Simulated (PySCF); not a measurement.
# Solver options tried on SeN⁻ (triplet), part 2 of 4

PySCF 2.14.0; each run moves one setting of the base script, with the edits that it forces. The steps go on from the part before.

## 5. DIIS space 4

Run 3 changes DIIS space: default → 4.

input.py reads:

```python
from pyscf import gto, dft

mol = gto.M(
    atom='Se 0 0 0; N 0 0 1.87',
    basis='cc-pvdz-dk',
    charge=-1,
    spin=2,
    symmetry=True,
    verbose=4,
)
mf = dft.UKS(mol, xc='pbe')
mf = mf.sfx2c1e()
mf = mf.density_fit(auxbasis='def2-universal-jkfit')
mf.diis_space = 4
mf.kernel()
mf.analyze()
print('orbital energies (hartree):', [e[max(0, n-3):n+3].round(4) for e, n in zip(mf.mo_energy, mol.nelec)])
```

Launch:

```bash
$ OMP_NUM_THREADS=1 python input.py
```

The program printed:

```text
[lines on the frontier levels of each cycle are left out]
[... 37 set-up lines left out, the same as in an earlier log ...]
diis_space = 4
[... 30 set-up lines left out, the same as in an earlier log ...]
init E= -2484.02543890461

cycle= 1 E= -2484.07779153813  delta_E= -0.0524  |g|= 0.259  |ddm|= 1.17
cycle= 2 E= -2483.82213862725  delta_E= 0.256  |g|= 0.667  |ddm|= 0.914
cycle= 3 E= -2484.11984384968  delta_E= -0.298  |g|= 0.111  |ddm|= 0.721
cycle= 4 E= -2484.12635298674  delta_E= -0.00651  |g|= 0.0495  |ddm|= 0.165
cycle= 5 E= -2484.12760412869  delta_E= -0.00125  |g|= 0.0139  |ddm|= 0.0378
cycle= 6 E= -2484.12772109835  delta_E= -0.000117  |g|= 0.00438  |ddm|= 0.0102
cycle= 7 E= -2484.12772840703  delta_E= -7.31e-06  |g|= 0.00274  |ddm|= 0.0062
cycle= 8 E= -2484.127732514  delta_E= -4.11e-06  |g|= 0.000193  |ddm|= 0.00235
cycle= 9 E= -2484.12773254248  delta_E= -2.85e-08  |g|= 6.19e-05  |ddm|= 0.000256
cycle= 10 E= -2484.127732544  delta_E= -1.52e-09  |g|= 4.8e-05  |ddm|= 0.000122
cycle= 11 E= -2484.12773254548  delta_E= -1.47e-09  |g|= 1.43e-05  |ddm|= 5.45e-05
cycle= 12 E= -2484.12773254561  delta_E= -1.32e-10  |g|= 3.31e-06  |ddm|= 1.44e-05
Extra cycle  E= -2484.12773254555  delta_E= 5.59e-11  |g|= 1.06e-05  |ddm|= 1.09e-05
converged SCF energy = -2484.12773254555  <S^2> = 2.0051201  2S+1 = 3.0034114
**** SCF Summaries ****
Total Energy =                       -2484.127732545553044
Nuclear Repulsion Energy =              67.349826844363633
One-electron Energy =                -3599.354072543511393
Two-electron Energy =                 1047.876513153594942
Two-electron Coulomb Energy =         1143.181447553299449
DFT Exchange-Correlation Energy =      -95.304934399704592
TODO: total wave-function symmetry for Coov
alpha occupancy for each irrep:     A1  E1x  E1y  E2x  E2y
                                    11    5    5    0    0
beta  occupancy for each irrep:     A1  E1x  E1y  E2x  E2y
                                    11    4    4    0    0
**** MO energy ****
alpha MO #1 (A1 #1), energy= -458.74157067618 occ= 1
alpha MO #2 (A1 #2), energy= -58.7351527538281 occ= 1
alpha MO #3 (A1 #3), energy= -51.6413712949696 occ= 1
alpha MO #4 (E1x #1), energy= -51.6397731226685 occ= 1
alpha MO #5 (E1y #1), energy= -51.6397731226685 occ= 1
alpha MO #6 (A1 #4), energy= -13.7673873454087 occ= 1
alpha MO #7 (A1 #5), energy= -7.5312940518649 occ= 1
alpha MO #8 (A1 #6), energy= -5.31480423205566 occ= 1
alpha MO #9 (E1x #2), energy= -5.30769326465089 occ= 1
alpha MO #10 (E1y #2), energy= -5.30769326465089 occ= 1
alpha MO #11 (A1 #7), energy= -1.64433953248719 occ= 1
alpha MO #12 (E1x #3), energy= -1.64194874441812 occ= 1
alpha MO #13 (E1y #3), energy= -1.64194874441812 occ= 1
alpha MO #14 (E2x #1), energy= -1.6366346381568 occ= 1
alpha MO #15 (E2y #1), energy= -1.6366346381568 occ= 1
alpha MO #16 (A1 #8), energy= -0.465778653917926 occ= 1
alpha MO #17 (A1 #9), energy= -0.287025704120539 occ= 1
alpha MO #18 (A1 #10), energy= -0.0280320442674635 occ= 1
alpha MO #19 (E1x #4), energy= -0.0148357341525989 occ= 1
alpha MO #20 (E1y #4), energy= -0.0148357341525989 occ= 1
alpha MO #21 (E1x #5), energy= 0.0923228766211077 occ= 1
alpha MO #22 (E1y #5), energy= 0.0923228766211077 occ= 1
alpha MO #23 (A1 #11), energy= 0.233359863862021 occ= 0
alpha MO #24 (A1 #12), energy= 0.566002927282462 occ= 0
alpha MO #25 (A1 #13), energy= 0.639481727598046 occ= 0
alpha MO #26 (E1x #6), energy= 0.657882870572495 occ= 0
alpha MO #27 (E1y #6), energy= 0.657882870572495 occ= 0
alpha MO #28 (E2x #2), energy= 0.753298699441327 occ= 0
alpha MO #29 (E2y #2), energy= 0.753298699441327 occ= 0
alpha MO #30 (E1x #7), energy= 0.758863663500744 occ= 0
alpha MO #31 (E1y #7), energy= 0.758863663500744 occ= 0
alpha MO #32 (A1 #14), energy= 0.88475747090949 occ= 0
alpha MO #33 (E1x #8), energy= 0.979596117550875 occ= 0
alpha MO #34 (E1y #8), energy= 0.979596117550875 occ= 0
alpha MO #35 (A1 #15), energy= 1.07568045541598 occ= 0
alpha MO #36 (A1 #16), energy= 1.39652399979659 occ= 0
alpha MO #37 (E2x #3), energy= 1.93275547560571 occ= 0
alpha MO #38 (E2y #3), energy= 1.93275547560571 occ= 0
alpha MO #39 (E1x #9), energy= 2.03686650812258 occ= 0
alpha MO #40 (E1y #9), energy= 2.03686650812258 occ= 0
alpha MO #41 (A1 #17), energy= 2.39492400080444 occ= 0
beta  MO #1 (A1 #1), energy= -458.740845640856 occ= 1
beta  MO #2 (A1 #2), energy= -58.7346834868139 occ= 1
beta  MO #3 (A1 #3), energy= -51.6411182223548 occ= 1
beta  MO #4 (E1x #1), energy= -51.6387738665775 occ= 1
beta  MO #5 (E1y #1), energy= -51.6387738665775 occ= 1
beta  MO #6 (A1 #4), energy= -13.7407126173474 occ= 1
beta  MO #7 (A1 #5), energy= -7.53019747685843 occ= 1
beta  MO #8 (A1 #6), energy= -5.31441745928456 occ= 1
beta  MO #9 (E1x #2), energy= -5.30606706371862 occ= 1
beta  MO #10 (E1y #2), energy= -5.30606706371862 occ= 1
beta  MO #11 (A1 #7), energy= -1.64359345842304 occ= 1
beta  MO #12 (E1x #3), energy= -1.64072144092235 occ= 1
beta  MO #13 (E1y #3), energy= -1.64072144092235 occ= 1
beta  MO #14 (E2x #1), energy= -1.63416478259226 occ= 1
beta  MO #15 (E2y #1), energy= -1.63416478259226 occ= 1
beta  MO #16 (A1 #8), energy= -0.423390009385102 occ= 1
beta  MO #17 (A1 #9), energy= -0.244449817461556 occ= 1
beta  MO #18 (A1 #10), energy= -0.00334621043143768 occ= 1
beta  MO #19 (E1x #4), energy= 0.0266675540226626 occ= 1
beta  MO #20 (E1y #4), energy= 0.0266675540226626 occ= 1
beta  MO #21 (E1x #5), energy= 0.160207881598531 occ= 0
beta  MO #22 (E1y #5), energy= 0.160207881598531 occ= 0
beta  MO #23 (A1 #11), energy= 0.254790829351587 occ= 0
beta  MO #24 (A1 #12), energy= 0.576587697218885 occ= 0
beta  MO #25 (A1 #13), energy= 0.647106280126847 occ= 0
beta  MO #26 (E1x #6), energy= 0.668889134067796 occ= 0
beta  MO #27 (E1y #6), energy= 0.668889134067796 occ= 0
beta  MO #28 (E2x #2), energy= 0.77406374872011 occ= 0
beta  MO #29 (E2y #2), energy= 0.77406374872011 occ= 0
beta  MO #30 (E1x #7), energy= 0.781146202552269 occ= 0
beta  MO #31 (E1y #7), energy= 0.781146202552269 occ= 0
beta  MO #32 (A1 #14), energy= 0.912930129697324 occ= 0
beta  MO #33 (E1x #8), energy= 1.04361302375635 occ= 0
beta  MO #34 (E1y #8), energy= 1.04361302375635 occ= 0
beta  MO #35 (A1 #15), energy= 1.09341419877187 occ= 0
beta  MO #36 (A1 #16), energy= 1.44698649136103 occ= 0
beta  MO #37 (E2x #3), energy= 2.03943842769725 occ= 0
beta  MO #38 (E2y #3), energy= 2.03943842769725 occ= 0
beta  MO #39 (E1x #9), energy= 2.09515130962207 occ= 0
beta  MO #40 (E1y #9), energy= 2.09515130962207 occ= 0
beta  MO #41 (A1 #17), energy= 2.44278803687726 occ= 0
 ** Mulliken pop alpha/beta on meta-lowdin orthogonal AOs **
 ** Mulliken pop       alpha | beta **
pop of  0 Se 1s        1.00000 | 1.00000
pop of  0 Se 2s        1.00000 | 1.00000
pop of  0 Se 3s        0.99997 | 0.99997
pop of  0 Se 4s        0.95156 | 0.95047
pop of  0 Se 5s        0.00341 | 0.00327
pop of  0 Se 2px       1.00000 | 1.00000
pop of  0 Se 2py       1.00000 | 1.00000
pop of  0 Se 2pz       1.00000 | 1.00000
pop of  0 Se 3px       0.99998 | 0.99998
pop of  0 Se 3py       0.99998 | 0.99998
pop of  0 Se 3pz       0.99997 | 0.99997
pop of  0 Se 4px       0.99725 | 0.75642
pop of  0 Se 4py       0.99725 | 0.75642
pop of  0 Se 4pz       0.49003 | 0.53797
pop of  0 Se 5px       0.00163 | 0.00092
pop of  0 Se 5py       0.00163 | 0.00092
pop of  0 Se 5pz       0.00291 | 0.00282
pop of  0 Se 3dxy      0.99981 | 0.99984
pop of  0 Se 3dyz      0.99980 | 0.99981
pop of  0 Se 3dz^2     0.99976 | 0.99977
pop of  0 Se 3dxz      0.99980 | 0.99981
pop of  0 Se 3dx2-y2    0.99981 | 0.99984
pop of  0 Se 4dxy      0.00019 | 0.00016
pop of  0 Se 4dyz      0.00507 | 0.00160
pop of  0 Se 4dz^2     0.00189 | 0.00231
pop of  0 Se 4dxz      0.00507 | 0.00160
pop of  0 Se 4dx2-y2    0.00019 | 0.00016
pop of  1 N 1s        0.99995 | 0.99996
pop of  1 N 2s        0.94773 | 0.93654
pop of  1 N 3s        0.00340 | 0.00432
pop of  1 N 2px       0.98862 | 0.23966
pop of  1 N 2py       0.98862 | 0.23966
pop of  1 N 2pz       0.59766 | 0.56020
pop of  1 N 3px       0.00717 | 0.00123
pop of  1 N 3py       0.00717 | 0.00123
pop of  1 N 3pz       0.00064 | 0.00110
pop of  1 N 3dxy      0.00000 | 0.00000
pop of  1 N 3dyz      0.00049 | 0.00039
pop of  1 N 3dz^2     0.00110 | 0.00130
pop of  1 N 3dxz      0.00049 | 0.00039
pop of  1 N 3dx2-y2    0.00000 | 0.00000
In total            22.00000 | 20.00000
 ** Mulliken atomic charges   ( Nelec_alpha | Nelec_beta ) **
charge of  0Se =     -0.47097  (    17.45696     17.01401 )
charge of  1N =     -0.52903  (     4.54304      2.98599 )
Dipole moment(X, Y, Z, Debye): -0.00000, -0.00000, -3.90963
orbital energies (hartree): [array([-0.0148,  0.0923,  0.0923,  0.2334,  0.566 ,  0.6395]), array([-0.0033,  0.0267,  0.0267,  0.1602,  0.1602,  0.2548])]
```

Run time: 2.4 s. Hardware: 1 thread of Intel Xeon 6975P-C, shared host.

Outcome: E(SCF) = -2484.127733 Eh (no change), 12 cycles, ⟨S²⟩ = 2.005.

## 6. Initial guess atom

Run 4 changes initial guess: minao → atom.

input.py reads:

```python
from pyscf import gto, dft

mol = gto.M(
    atom='Se 0 0 0; N 0 0 1.87',
    basis='cc-pvdz-dk',
    charge=-1,
    spin=2,
    symmetry=True,
    verbose=4,
)
mf = dft.UKS(mol, xc='pbe')
mf = mf.sfx2c1e()
mf = mf.density_fit(auxbasis='def2-universal-jkfit')
mf.init_guess = 'atom'
mf.kernel()
mf.analyze()
print('orbital energies (hartree):', [e[max(0, n-3):n+3].round(4) for e, n in zip(mf.mo_energy, mol.nelec)])
```

Launch:

```bash
$ OMP_NUM_THREADS=1 python input.py
```

The program printed:

```text
[lines on the frontier levels of each cycle are left out]
[... 32 set-up lines left out, the same as in an earlier log ...]
initial guess = atom
[... 34 set-up lines left out, the same as in an earlier log ...]
Spherically averaged atomic HF for {'N', 'Se'}
[... 1 set-up line left out, the same as in an earlier log ...]
******** <class 'pyscf.scf.atom_hf.AtomSphAverageRHF'> ********
method = AtomSphAverageRHF
[... 10 set-up lines left out, the same as in an earlier log ...]
direct_scf = True
direct_scf_tol = 1e-13
atom = Se
[... 1 set-up line left out, the same as in an earlier log ...]
Initial guess from minao.
init E= -2382.72740579156
cycle= 1 E= -2382.74935705826  delta_E= -0.022  |g|=    0  |ddm|= 0.248
cycle= 2 E= -2382.74971859391  delta_E= -0.000362  |g|=    0  |ddm|= 0.0413
cycle= 3 E= -2382.74974551797  delta_E= -2.69e-05  |g|=    0  |ddm|= 0.0123
cycle= 4 E= -2382.74974569634  delta_E= -1.78e-07  |g|=    0  |ddm|= 0.000993
cycle= 5 E= -2382.74974569816  delta_E= -1.82e-09  |g|=    0  |ddm|= 0.000179
cycle= 6 E= -2382.74974569817  delta_E= -9.09e-12  |g|=    0  |ddm|= 1.1e-05
Extra cycle  E= -2382.74974569817  delta_E= 9.09e-13  |g|=    0  |ddm|= 1.4e-07
Atomic HF for atom  Se  converged. SCF energy = -2382.74974569817

******** <class 'pyscf.scf.atom_hf.AtomSphAverageRHF'> ********
method = AtomSphAverageRHF
initial guess = minao
damping factor = 0
level_shift factor = 0
DIIS = <class 'pyscf.scf.diis.CDIIS'>
diis_start_cycle = 1
diis_space = 8
diis_damp = 0
SCF conv_tol = 1e-09
SCF conv_tol_grad = None
SCF max_cycles = 50
direct_scf = True
direct_scf_tol = 1e-13
atom = N
Set gradient conv threshold to 3.16228e-05
Initial guess from minao.
init E= -53.7791946644451
cycle= 1 E= -53.8214032920012  delta_E= -0.0422  |g|=    0  |ddm|= 0.372
cycle= 2 E= -53.8260019184408  delta_E= -0.0046  |g|=    0  |ddm|= 0.161
cycle= 3 E= -53.8266507238351  delta_E= -0.000649  |g|=    0  |ddm|= 0.0381
cycle= 4 E= -53.8266593281096  delta_E= -8.6e-06  |g|=    0  |ddm|= 0.00725
cycle= 5 E= -53.8266593281366  delta_E= -2.71e-11  |g|=    0  |ddm|= 1.5e-05
Extra cycle  E= -53.8266593281373  delta_E= -6.68e-13  |g|=    0  |ddm|= 2.03e-06
Atomic HF for atom  N  converged. SCF energy = -53.8266593281373

tot grids = 34328
init E= -2484.07222832579

cycle= 1 E= -2483.64610095335  delta_E= 0.426  |g|= 0.947  |ddm|= 1.25

cycle= 2 E= -2480.98445549234  delta_E= 2.66  |g|=  1.9  |ddm|= 4.68
cycle= 3 E= -2484.10317236841  delta_E= -3.12  |g|= 0.203  |ddm|= 4.57
cycle= 4 E= -2484.09874991267  delta_E= 0.00442  |g|= 0.21  |ddm|= 0.39
cycle= 5 E= -2484.1253538028  delta_E= -0.0266  |g|= 0.0605  |ddm|= 0.169
cycle= 6 E= -2484.12764143109  delta_E= -0.00229  |g|= 0.0121  |ddm|= 0.0612
cycle= 7 E= -2484.12772453887  delta_E= -8.31e-05  |g|= 0.00341  |ddm|= 0.0131
cycle= 8 E= -2484.12773219172  delta_E= -7.65e-06  |g|= 0.000662  |ddm|= 0.00412
cycle= 9 E= -2484.12773253618  delta_E= -3.44e-07  |g|= 8.94e-05  |ddm|= 0.000867
cycle= 10 E= -2484.12773254514  delta_E= -8.95e-09  |g|= 2.51e-05  |ddm|= 0.000205
cycle= 11 E= -2484.1277325456  delta_E= -4.62e-10  |g|= 5.07e-06  |ddm|= 3.89e-05
Extra cycle  E= -2484.12773254532  delta_E= 2.83e-10  |g|= 2.24e-05  |ddm|= 2.3e-05
converged SCF energy = -2484.12773254532  <S^2> = 2.0051201  2S+1 = 3.0034115
**** SCF Summaries ****
Total Energy =                       -2484.127732545316576
Nuclear Repulsion Energy =              67.349826844363633
One-electron Energy =                -3599.354010496018873
Two-electron Energy =                 1047.876451106338664
Two-electron Coulomb Energy =         1143.181387900752270
DFT Exchange-Correlation Energy =      -95.304936794413521
TODO: total wave-function symmetry for Coov
alpha occupancy for each irrep:     A1  E1x  E1y  E2x  E2y
                                    11    5    5    0    0
beta  occupancy for each irrep:     A1  E1x  E1y  E2x  E2y
                                    11    4    4    0    0
**** MO energy ****
alpha MO #1 (A1 #1), energy= -458.741570576207 occ= 1
alpha MO #2 (A1 #2), energy= -58.7351526345939 occ= 1
alpha MO #3 (A1 #3), energy= -51.6413711764851 occ= 1
alpha MO #4 (E1x #1), energy= -51.6397730080659 occ= 1
alpha MO #5 (E1y #1), energy= -51.6397730080659 occ= 1
alpha MO #6 (A1 #4), energy= -13.7673898591886 occ= 1
alpha MO #7 (A1 #5), energy= -7.53129379745097 occ= 1
alpha MO #8 (A1 #6), energy= -5.31480397115054 occ= 1
alpha MO #9 (E1x #2), energy= -5.30769300309343 occ= 1
alpha MO #10 (E1y #2), energy= -5.30769300309343 occ= 1
alpha MO #11 (A1 #7), energy= -1.64433926996722 occ= 1
alpha MO #12 (E1x #3), energy= -1.6419484770066 occ= 1
alpha MO #13 (E1y #3), energy= -1.6419484770066 occ= 1
alpha MO #14 (E2x #1), energy= -1.63663436679267 occ= 1
alpha MO #15 (E2y #1), energy= -1.63663436679267 occ= 1
alpha MO #16 (A1 #8), energy= -0.465779828791273 occ= 1
alpha MO #17 (A1 #9), energy= -0.28702586625456 occ= 1
alpha MO #18 (A1 #10), energy= -0.0280328943197863 occ= 1
alpha MO #19 (E1x #4), energy= -0.0148365214169819 occ= 1
alpha MO #20 (E1y #4), energy= -0.0148365214169819 occ= 1
alpha MO #21 (E1x #5), energy= 0.0923223738393886 occ= 1
alpha MO #22 (E1y #5), energy= 0.0923223738393886 occ= 1
alpha MO #23 (A1 #11), energy= 0.233359456438543 occ= 0
alpha MO #24 (A1 #12), energy= 0.566003162493658 occ= 0
alpha MO #25 (A1 #13), energy= 0.639481826125714 occ= 0
alpha MO #26 (E1x #6), energy= 0.657883121918522 occ= 0
alpha MO #27 (E1y #6), energy= 0.657883121918522 occ= 0
alpha MO #28 (E2x #2), energy= 0.753299104865021 occ= 0
alpha MO #29 (E2y #2), energy= 0.753299104865021 occ= 0
alpha MO #30 (E1x #7), energy= 0.758863616359765 occ= 0
alpha MO #31 (E1y #7), energy= 0.758863616359765 occ= 0
alpha MO #32 (A1 #14), energy= 0.884756636188637 occ= 0
alpha MO #33 (E1x #8), energy= 0.979595026425641 occ= 0
alpha MO #34 (E1y #8), energy= 0.979595026425641 occ= 0
alpha MO #35 (A1 #15), energy= 1.07567982485084 occ= 0
alpha MO #36 (A1 #16), energy= 1.39652286587767 occ= 0
alpha MO #37 (E2x #3), energy= 1.93275379164113 occ= 0
alpha MO #38 (E2y #3), energy= 1.93275379164113 occ= 0
alpha MO #39 (E1x #9), energy= 2.03686490468008 occ= 0
alpha MO #40 (E1y #9), energy= 2.03686490468008 occ= 0
alpha MO #41 (A1 #17), energy= 2.39492255921769 occ= 0
beta  MO #1 (A1 #1), energy= -458.740845549189 occ= 1
beta  MO #2 (A1 #2), energy= -58.7346833720318 occ= 1
beta  MO #3 (A1 #3), energy= -51.6411181090103 occ= 1
beta  MO #4 (E1x #1), energy= -51.6387737605657 occ= 1
beta  MO #5 (E1y #1), energy= -51.6387737605657 occ= 1
beta  MO #6 (A1 #4), energy= -13.7407150480958 occ= 1
beta  MO #7 (A1 #5), energy= -7.53019723431366 occ= 1
beta  MO #8 (A1 #6), energy= -5.31441720745961 occ= 1
beta  MO #9 (E1x #2), energy= -5.30606681739263 occ= 1
beta  MO #10 (E1y #2), energy= -5.30606681739263 occ= 1
beta  MO #11 (A1 #7), energy= -1.64359321102329 occ= 1
beta  MO #12 (E1x #3), energy= -1.64072118961439 occ= 1
beta  MO #13 (E1y #3), energy= -1.64072118961439 occ= 1
beta  MO #14 (E2x #1), energy= -1.63416453340394 occ= 1
beta  MO #15 (E2y #1), energy= -1.63416453340394 occ= 1
beta  MO #16 (A1 #8), energy= -0.423390822752216 occ= 1
beta  MO #17 (A1 #9), energy= -0.244450159372646 occ= 1
beta  MO #18 (A1 #10), energy= -0.00334697188739375 occ= 1
beta  MO #19 (E1x #4), energy= 0.0266673372460073 occ= 1
beta  MO #20 (E1y #4), energy= 0.0266673372460073 occ= 1
beta  MO #21 (E1x #5), energy= 0.160206963859632 occ= 0
beta  MO #22 (E1y #5), energy= 0.160206963859632 occ= 0
beta  MO #23 (A1 #11), energy= 0.254790407873095 occ= 0
beta  MO #24 (A1 #12), energy= 0.57658786950218 occ= 0
beta  MO #25 (A1 #13), energy= 0.647106379581115 occ= 0
beta  MO #26 (E1x #6), energy= 0.668889305970485 occ= 0
beta  MO #27 (E1y #6), energy= 0.668889305970485 occ= 0
beta  MO #28 (E2x #2), energy= 0.774064024356225 occ= 0
beta  MO #29 (E2y #2), energy= 0.774064024356225 occ= 0
beta  MO #30 (E1x #7), energy= 0.781146201763348 occ= 0
beta  MO #31 (E1y #7), energy= 0.781146201763348 occ= 0
beta  MO #32 (A1 #14), energy= 0.912929355895734 occ= 0
beta  MO #33 (E1x #8), energy= 1.04361193266621 occ= 0
beta  MO #34 (E1y #8), energy= 1.04361193266621 occ= 0
beta  MO #35 (A1 #15), energy= 1.09341357010702 occ= 0
beta  MO #36 (A1 #16), energy= 1.44698545904481 occ= 0
beta  MO #37 (E2x #3), energy= 2.03943696226187 occ= 0
beta  MO #38 (E2y #3), energy= 2.03943696226187 occ= 0
beta  MO #39 (E1x #9), energy= 2.09514987457395 occ= 0
beta  MO #40 (E1y #9), energy= 2.09514987457395 occ= 0
beta  MO #41 (A1 #17), energy= 2.44278672177679 occ= 0
 ** Mulliken pop alpha/beta on meta-lowdin orthogonal AOs **
 ** Mulliken pop       alpha | beta **
pop of  0 Se 1s        1.00000 | 1.00000
pop of  0 Se 2s        1.00000 | 1.00000
pop of  0 Se 3s        0.99997 | 0.99997
pop of  0 Se 4s        0.95156 | 0.95047
pop of  0 Se 5s        0.00341 | 0.00327
pop of  0 Se 2px       1.00000 | 1.00000
pop of  0 Se 2py       1.00000 | 1.00000
pop of  0 Se 2pz       1.00000 | 1.00000
pop of  0 Se 3px       0.99998 | 0.99998
pop of  0 Se 3py       0.99998 | 0.99998
pop of  0 Se 3pz       0.99997 | 0.99997
pop of  0 Se 4px       0.99725 | 0.75642
pop of  0 Se 4py       0.99725 | 0.75642
pop of  0 Se 4pz       0.49003 | 0.53797
pop of  0 Se 5px       0.00163 | 0.00092
pop of  0 Se 5py       0.00163 | 0.00092
pop of  0 Se 5pz       0.00291 | 0.00282
pop of  0 Se 3dxy      0.99981 | 0.99984
pop of  0 Se 3dyz      0.99980 | 0.99981
pop of  0 Se 3dz^2     0.99976 | 0.99977
pop of  0 Se 3dxz      0.99980 | 0.99981
pop of  0 Se 3dx2-y2    0.99981 | 0.99984
pop of  0 Se 4dxy      0.00019 | 0.00016
pop of  0 Se 4dyz      0.00507 | 0.00160
pop of  0 Se 4dz^2     0.00189 | 0.00231
pop of  0 Se 4dxz      0.00507 | 0.00160
pop of  0 Se 4dx2-y2    0.00019 | 0.00016
pop of  1 N 1s        0.99995 | 0.99996
pop of  1 N 2s        0.94773 | 0.93654
pop of  1 N 3s        0.00340 | 0.00432
pop of  1 N 2px       0.98862 | 0.23966
pop of  1 N 2py       0.98862 | 0.23966
pop of  1 N 2pz       0.59767 | 0.56021
pop of  1 N 3px       0.00717 | 0.00123
pop of  1 N 3py       0.00717 | 0.00123
pop of  1 N 3pz       0.00064 | 0.00110
pop of  1 N 3dxy      0.00000 | 0.00000
pop of  1 N 3dyz      0.00049 | 0.00039
pop of  1 N 3dz^2     0.00110 | 0.00130
pop of  1 N 3dxz      0.00049 | 0.00039
pop of  1 N 3dx2-y2    0.00000 | 0.00000
In total            22.00000 | 20.00000
 ** Mulliken atomic charges   ( Nelec_alpha | Nelec_beta ) **
charge of  0Se =     -0.47096  (    17.45696     17.01400 )
charge of  1N =     -0.52904  (     4.54304      2.98600 )
Dipole moment(X, Y, Z, Debye): -0.00000, -0.00000, -3.90979
orbital energies (hartree): [array([-0.0148,  0.0923,  0.0923,  0.2334,  0.566 ,  0.6395]), array([-0.0033,  0.0267,  0.0267,  0.1602,  0.1602,  0.2548])]
```

Run time: 2.4 s. Hardware: 1 thread of Intel Xeon 6975P-C, shared host.

Outcome: E(SCF) = -2484.127733 Eh (no change), 11 cycles, ⟨S²⟩ = 2.005.

(Part 2 of 4 ends here.)
